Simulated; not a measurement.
# Cu7C2: the cost of one run

Method: DFT PBE+D3(BJ), scalar-relativistic, plane waves, PAW, and further levels as typed in the inputs.

### Step 1. The structure to begin with

The structure is trigonal, space group P3m1 (No. 156). Conventional cell: a = 2.556 Å, b = 2.556 Å, c = 29.623 Å, α = 90.00°, β = 90.00°, γ = 120.00°. Around Cu (site symmetry 3m) lie 9 Cu at 2.56 Å. Around Cu (site symmetry 3m) lie 12 Cu at 2.56 Å. C (site symmetry 3m) is surrounded by 3 C at 1.48 Å. Only part of the 9 independent sites is listed.

Structure file:

```
Cu C
1.0
     2.55619    0.00000    0.00000
    -1.27810    2.21373    0.00000
     0.00000    0.00000   29.62273
Cu C
7 2
Cartesian
  0.0000 0.0000 7.0000
  1.2781 0.7379 9.0871
  0.0000 1.4758 11.1742
  0.0000 0.0000 13.2614
  1.2781 0.7379 15.3485
  0.0000 1.4758 17.4356
  0.0000 0.0000 19.5227
  0.0000 0.0000 22.6227
  0.0000 1.4758 22.6227
```

### Step 2. Relaxing the atoms: Cu7C2 slab, no spin

Contents of input.yaml:

```yaml
crystal:
  lattice:
    - [2.556191014, 0.0, 0.0]
    - [-1.278095507, 2.213726355, 0.0]
    - [0.0, 0.0, 29.6227273387]
  atoms:
    - { symbol: Cu, position: [0.0, 0.0, 0.2363050478] }
    - { symbol: Cu, position: [0.6666666667, 0.3333333333, 0.3067618022] }
    - { symbol: Cu, position: [0.3333333333, 0.6666666667, 0.3772185565] }
    - { symbol: Cu, position: [0.0, 0.0, 0.4476753108] }
    - { symbol: Cu, position: [0.6666666667, 0.3333333333, 0.5181320652] }
    - { symbol: Cu, position: [0.3333333333, 0.6666666667, 0.5885888195] }
    - { symbol: Cu, position: [0.0, 0.0, 0.6590455739] }
    - { symbol: C, position: [0.0, 0.0, 0.7636949522] }
    - { symbol: C, position: [0.3333333333, 0.6666666667, 0.7636949522] }
scf:
  occupations: { method: gaussian, width: 0.05 }
output:
  forces: true
  stress: false
  write_density: true
  write_potential: true
  elf: true
  volumetric_format: npy
kpoints:
  mp_grid: { grid: [24, 24, 1] }
efield:
  axis: 3
  dipole_correction: true
hamiltonian:
  xc: pbe
  dispersion: d3bj
relax:
  f_tol: 0.03
  max_steps: 120
```

Launch:

```bash
$ dft run input.yaml --threads 8 --pin off --max-ram 23552MiB --backend cpu --events-out ev --progress --plain --runs-dir out
```

Q: Estimate wall time and peak memory on 8 threads of Intel Xeon Platinum 8488C (Sapphire Rapids), shared host.

About 48 s, with a peak of 1.5 GiB.
